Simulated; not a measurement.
# Ga2AsN: the cost of one run

Method: plane waves, PAW.

1 further run of the same task is left out (it didn't finish). Runs told in other sessions of the task aren't counted.

## (1) The starting structure

It takes space group R3m (No. 160, trigonal). The conventional cell has a = 3.593 Å, b = 3.593 Å, c = 17.950 Å, α = 90.00°, β = 90.00°, γ = 120.00°. N (site symmetry 3m) has 4 Ga at 1.95 to 2.14 Å in its first shell of neighbours. As (site symmetry 3m) has 4 Ga at 2.33 to 2.44 Å in its first shell of neighbours. Ga (site symmetry 3m) has 3 N at 2.14 Å and 1 As at 2.44 Å in its first shell of neighbours. Around Ga (site symmetry 3m) lie 1 N at 1.95 Å and 3 As at 2.33 Å.

Structure file:

```xyz
4
Lattice="1.7964 1.0372 5.9833 -1.7964 1.0372 5.9833 0.0000 -2.0743 5.9833" Properties=species:S:1:pos:R:3 pbc="T T T"
N     0.0000    0.0000    0.0154
As    0.0000    0.0000    9.0099
Ga    0.0000    0.0000   11.4490
Ga    0.0000    0.0000    1.9630
```

Cell and atoms come from an earlier r2SCAN relaxation.

## (2) PBE, anion s p, 6×6×6

Contents of input.yaml:

```yaml
crystal:
  lattice:
    - [1.7964273745, 1.0371678282, 5.9832816445]
    - [-1.7964273745, 1.0371678282, 5.9832816445]
    - [0.0, -2.0743356565, 5.9832816445]
  atoms:
    - { symbol: "N", position: [0.0008591724, 0.0008591724, 0.0008591724] }
    - { symbol: As, position: [0.5019512133, 0.5019512133, 0.5019512133] }
    - { symbol: Ga, position: [0.6378321106, 0.6378321106, 0.6378321106] }
    - { symbol: Ga, position: [0.1093575037, 0.1093575037, 0.1093575037] }
kpoints:
  mp_grid: { grid: [6, 6, 6] }
  band_path:
    path:
      - [[0.0, 0.0, 0.0], [-0.5, -0.5, -0.5], [-0.5, -0.1866988332083, -0.8133011667917]]
      - [[-0.1866988332083, 0.1866988332083, -0.5], [-2.57144769829e-16, -1.511262804469e-16, -0.5], [0.0, 0.0, 0.0], [-2.749170866922e-16, 0.3433494166041, -0.3433494166041]]
      - [[-0.3433494166041, -1.688465556259e-16, -0.6566505833959], [-0.5, -8.910636198695e-17, -0.5], [0.0, 0.0, 0.0]]
    npoints: 10
hamiltonian:
  xc: pbe
scf:
  occupations: { method: fermi_dirac, width: 0.02 }
  n_extra_bands: 6
output:
  forces: false
  stress: false
  eigenvalues: true
  wannier:
    kmesh: [6, 6, 6]
    projections:
      - { species: "N", l: s, shell: 2 }
      - { species: "N", l: p, shell: 2 }
      - { species: As, l: s, shell: 4 }
      - { species: As, l: p, shell: 4 }
    minimise: true
    write_hr: true
    conv_tol: 1.0e-08
    max_iter: 3000
```

Run with:

```bash
dft run input.yaml --threads 4 --pin off --max-ram 3686MiB --backend cpu --events-out ev --progress --plain --runs-dir out
```

Q: Estimate wall time and peak memory on 4 threads of Arm Neoverse V1, shared host.

About 8.1 s, with a peak of 0.48 GiB.
